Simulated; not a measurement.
**Zn3SnO: response at fixed volumes**

This session takes Zn3SnO and sets out to see how it responds at chosen volumes.

Method: DFT PBEsol, scalar-relativistic, plane waves, PAW.

1 further run of the same task is left out (set aside as unsound or not needed).

## Step 1: Starting point

Symmetry: Pm-3m, No. 221, cubic system. The conventional cell has a = 4.280 Å, b = 4.280 Å, c = 4.280 Å, α = 90.00°, β = 90.00°, γ = 90.00°. Around Sn (site symmetry m-3m) lie 12 Zn at 3.03 Å. Around O (site symmetry m-3m) lie 6 Zn at 2.14 Å. Zn (site symmetry 4/mmm) has 2 O at 2.14 Å as nearest neighbours.

Structure file:

```cif
data_structure
_symmetry_space_group_name_H-M 'Pm-3m'
_symmetry_Int_Tables_number 221
_cell_length_a 4.2800
_cell_length_b 4.2800
_cell_length_c 4.2800
_cell_angle_alpha 90.000
_cell_angle_beta 90.000
_cell_angle_gamma 90.000
_cell_volume 78.40
loop_
_atom_site_label
_atom_site_type_symbol
_atom_site_symmetry_multiplicity
_atom_site_Wyckoff_symbol
_atom_site_fract_x
_atom_site_fract_y
_atom_site_fract_z
_atom_site_occupancy
Sn1 Sn 1 a 0.00000 0.00000 0.00000 1
O1 O 1 b 0.50000 0.50000 0.50000 1
Zn1 Zn 3 c 0.50000 0.50000 0.00000 1
```

This is a trial structure built by rule; it need not be a known or stable form of this composition.

The cell is the ideal cubic antiperovskite prototype; whether it is the stable structure of this composition wasn't checked.

## Step 2: Single point at 1.000 V0

Input file input.yaml:

```yaml
crystal:
  lattice:
    - [4.28, 0.0, 0.0]
    - [0.0, 4.28, 0.0]
    - [0.0, 0.0, 4.28]
  atoms:
    - { symbol: Sn, position: [0.0, 0.0, 0.0] }
    - { symbol: O, position: [0.5, 0.5, 0.5] }
    - { symbol: Zn, position: [0.5, 0.5, 0.0] }
    - { symbol: Zn, position: [0.5, 0.0, 0.5] }
    - { symbol: Zn, position: [0.0, 0.5, 0.5] }
basis:
  ecutwfc: 420
kpoints:
  mp_grid: { grid: [8, 8, 8] }
hamiltonian:
  xc: pbesol
scf:
  occupations: { method: fermi_dirac, width: 0.15 }
output:
  forces: true
  stress: true
  eigenvalues: true
```

Launch:

```
dft run input.yaml --threads 2 --pin off --max-ram 6144MiB --backend cpu --events-out ev --progress --plain --runs-dir out
```

Output, shortened:

```text
Warning: RAYON_NUM_THREADS=2 ignored (pool sized by the plan → 2); use --threads N
band count auto-derived: 35 (N_el = 56.0; filled up to band 28; 34 by the electrons, moments and atoms)
[...]
Pseudopotentials: kind: paw
Pseudopotential: Sn, paw, valence charge 14, recommended cutoff 420 eV (normal), Sn.paw
Pseudopotential: O, paw, valence charge 6, recommended cutoff 420 eV (normal), O.paw
Pseudopotential: Zn, paw, valence charge 12, recommended cutoff 420 eV (normal), Zn.paw
Functional definition: PBEsol
[...]
Crystal: 5 atoms, lattice volume = 78.403 Å³
Basis set: ecut = 420 eV, 1551 PW (Γ), exchange–correlation on 60×60×60 points (8 copies of the dense FFT grid, shifted against one another)
Bands: 35, of which v1, the nominal top of the filled ones, is band 28 counted from 1 (27 counted from 0)
Symmetry: 48 space group operations
Space group: Pm-3m (ITA 221), of the structure as read, at distance tolerance 4.3e-5 Å
k-points: 35 of 512
[...]
SCF iter   1: F=—  HF=-16351.556842 eV  |F-HF|=—  |Δ(HF+E_count)|=         —  Δρ=1.07e-2  dr2=1.12e-1  ethr=1.77e-3  ⟨swp⟩=6.9  Hψ=5743  notcnv=0
[...]
SCF iter   8: F=-16351.532276 eV  HF=-16351.532276 eV  |F-HF|=6.13e-8  |Δ(HF+E_count)|=   4.86e-8  Δρ=9.50e-6  dr2=5.88e-8  ethr=1.79e-10  ⟨swp⟩=6.4  Hψ=5907  notcnv=0
[...]
SCF converged after 8 iterations
Free energy (F): -16351.532276 eV
[...]
E sigma→0 (E₀):  -16351.457111 eV
Entropy (-TS):   -0.150330 eV (-30.066 meV/atom)
Fermi energy:    10.972914 eV
[...]
--- Forces (eV/Å), atoms counted from 1 ---
  atom   1  Sn    -0.00000000     0.00000000     0.00000000
  atom   2  O      0.00000000     0.00000000    -0.00000000
  atom   3  Zn     0.00000000    -0.00000000     0.00000000
  atom   4  Zn     0.00000000    -0.00000000    -0.00000000
  atom   5  Zn     0.00000000     0.00000000    -0.00000000
[...]
--- Stress (GPa, compression-positive) ---
       -0.839173       0.000000       0.000000
        0.000000      -0.839173       0.000000
       -0.000000       0.000000      -0.839173
  P = ⅓ Tr σ = -0.8392 GPa (-8.392 kbar)
--- Band table (eV; the first three rows and the last of 35) ---
[...]
```

It took 2.1 s on 2 threads of Intel Xeon 6975P-C (Granite Rapids), shared host; peak memory 0.47 GiB.

## Step 3: Phonons at Γ at 1.000 V0

Edit input.yaml of step 2 so:

```diff
@@ -20,4 +20,5 @@
 output:
-  forces: true
-  stress: true
   eigenvalues: true
+phonons:
+  method: dfpt
+  eigenvectors: true
```

Launch:

```
dft run input.yaml --threads 2 --pin off --max-ram 6144MiB --backend cpu --events-out ev --progress --plain --runs-dir out
```

Output, shortened:

```text
Warning: RAYON_NUM_THREADS=2 ignored (pool sized by the plan → 2); use --threads N
band count auto-derived: 35 (N_el = 56.0; filled up to band 28; 34 by the electrons, moments and atoms)
zone centre: on kpoints.mp_grid the ground state, and the responses unless they are solved on pairs of k-points, stand on 125 of the mesh's 512 k-points, reduced under 8 symmetry operations, with k and −k counted as one. Each operation leaves every solved displacement unchanged or reverses it
[...]
[... 5 set-up lines as earlier in the session ...]
[...]
Crystal: 5 atoms, lattice volume = 78.403 Å³
[...]
SCF iter  12: F=-16351.532276 eV  HF=-16351.532276 eV  |F-HF|=1.46e-11  |Δ(HF+E_count)|=  7.28e-12  Δρ=8.81e-8  dr2=3.61e-12  ethr=1.00e-12  ⟨swp⟩=5.9  Hψ=20636  notcnv=0
[...]
SCF converged after 12 iterations
Free energy (F): -16351.532276 eV
[...]
E sigma→0 (E₀):  -16351.457112 eV
Entropy (-TS):   -0.150327 eV (-30.065 meV/atom)
Fermi energy:    10.972879 eV
[...]
--- Band table (eV; the first three rows and the last of 125) ---
[...]
--- Phonons (Γ-DFPT): 4 representative perturbations + reference, on 125 of 512 k-points (Σ response iterations 13) ---
  k mesh reduced under 8 symmetry operations, with k and −k counted as one. Each operation leaves every solved displacement unchanged or reverses it
  ASR residual: 2.231e-4 → 0.000e0 eV/Å²; symmetrization residual: 5.589e-6 eV/Å²
  ASR residual per site (eV/Å²): 2.64e-5 2.23e-4 3.62e-5 3.62e-5 3.62e-5
  Γ frequencies (cm⁻¹): -130.95 -130.95 -130.95 -60.45 -60.45 -60.45 0.00 0.00 0.00 94.17 94.17 94.17 235.91 235.91 235.91
  non-analytic LO–TO correction: not included (Born effective charges unavailable; polar crystals: no LO–TO splitting at Γ)
```

Run time: 48 s. Hardware: 2 threads of Intel Xeon 6975P-C (Granite Rapids), shared host; peak memory 1.6 GiB.

The optical modes at Γ, the three translations left out (i: imaginary):

| cm⁻¹ | modes |
| --- | --- |
| 131i | 3 |
| 60i | 3 |
| 94 | 3 |
| 236 | 3 |

Displacements in the most unstable mode (131i cm⁻¹), eigenvector over the root of the mass, scaled so that the longest move is 1. It is one member of a degenerate level, so its direction within the level is arbitrary.

| atom | x | y | z |
| --- | --- | --- | --- |
| Sn1 | 0.00 | 0.01 | -0.04 |
| O2 | -0.07 | 0.20 | -0.98 |
| Zn3 | 0.02 | -0.06 | -0.29 |
| Zn4 | 0.02 | 0.06 | 0.30 |
| Zn5 | -0.02 | -0.06 | 0.30 |

Displacements in the highest mode (236 cm⁻¹), eigenvector over the root of the mass, scaled so that the longest move is 1. It is one member of a degenerate level, so its direction within the level is arbitrary.

| atom | x | y | z |
| --- | --- | --- | --- |
| Sn1 | 0.00 | 0.01 | -0.07 |
| O2 | 0.00 | -0.15 | 0.99 |
| Zn3 | 0.00 | -0.03 | -0.45 |
| Zn4 | 0.00 | 0.07 | 0.17 |
| Zn5 | 0.00 | -0.03 | 0.17 |

## Step 4: Elastic constants at 1.000 V0

Edit input.yaml of step 3 so:

```diff
@@ -20,5 +20,8 @@
 output:
+  forces: true
+  stress: true
   eigenvalues: true
-phonons:
-  method: dfpt
-  eigenvectors: true
+elastic:
+  mode: relaxed_ion
+  amplitude: 0.005
+  stencil: two_point
```

Launch:

```
dft run input.yaml --threads 2 --pin off --max-ram 6144MiB --backend cpu --events-out ev --progress --plain --runs-dir out
```

Output, shortened:

```text
Warning: RAYON_NUM_THREADS=2 ignored (pool sized by the plan → 2); use --threads N
band count auto-derived: 36 (N_el = 56.0; filled up to band 28; 34 by the electrons, moments and atoms)
[...]
[... 5 set-up lines as earlier in the session ...]
[...]
Crystal: 5 atoms, lattice volume = 78.403 Å³
Basis set: ecut = 420 eV, 1551 PW (Γ), exchange–correlation on 60×60×60 points (8 copies of the dense FFT grid, shifted against one another)
Bands: 36, of which v1, the nominal top of the filled ones, is band 28 counted from 1 (27 counted from 0)
[... 1 set-up line as earlier in the session ...]
[...]
  moduli (Voigt/Reuss/Hill, GPa): K = 83.66/83.66/83.66   G = -20.70/-19.66/-20.18   E = -65.83   ν = 0.631
  mechanically stable: NO (min eigenvalue of sym C = -30.57 GPa)
  strain η (Voigt 11):  stress-route row diagonal C_11 = 63.28 GPa, energy-path curvature d²(F+E_count+ΔE)/dδ²/Ω₀ = 63.39 GPa
         δ    σ_11 (GPa)             F (eV)   n_scf  n_hpsi   n_pw
    -5.000e-3       0.5125      -16351.5339726      12   67364   1552   relax 0 steps, max|allowed force component| 6.90e-30 eV/Å
     5.000e-3       1.1454      -16351.5298795       9   52107   1568   relax 0 steps, max|allowed force component| 1.77e-28 eV/Å
  strain η (Voigt 23):  stress-route row diagonal C_44 = -24.30 GPa, energy-path curvature d²(F+E_count+ΔE)/dδ²/Ω₀ = -24.51 GPa
         δ    σ_23 (GPa)             F (eV)   n_scf  n_hpsi   n_pw
    -5.000e-3       0.1215      -16351.5324679      10   78388   1568   relax 0 steps, max|allowed force component| 1.93e-28 eV/Å
     5.000e-3      -0.1215      -16351.5324679      10   80243   1568   relax 0 steps, max|allowed force component| 9.78e-29 eV/Å
```

It took 21 s on 2 threads of Intel Xeon 6975P-C (Granite Rapids), shared host; peak memory 0.63 GiB.

The cell stands under -0.8 GPa, so these are stress–strain coefficients at that pressure.

## Step 5: Summary of results

| quantity | value |
| --- | --- |
| pressure, gap at 1.000 V0 | -0.8 GPa, none (metal) |
| optical modes at Γ | 131i to 236 cm⁻¹ |
| C11, C12, C44 (relaxed-ion) | 63, 94, -24 GPa |

In words: The structure is unstable at the zone centre: 6 of 12 optical modes are imaginary (lowest 131i cm⁻¹). The relaxed-ion tensor has an eigenvalue of -30.6 GPa, so some strain lowers the energy: the cell is mechanically unstable. As the same cell has imaginary modes at Γ, these constants belong to a saddle point held by symmetry, not to a minimum. In a metal such response values depend on mesh and smearing, which were not converged here.
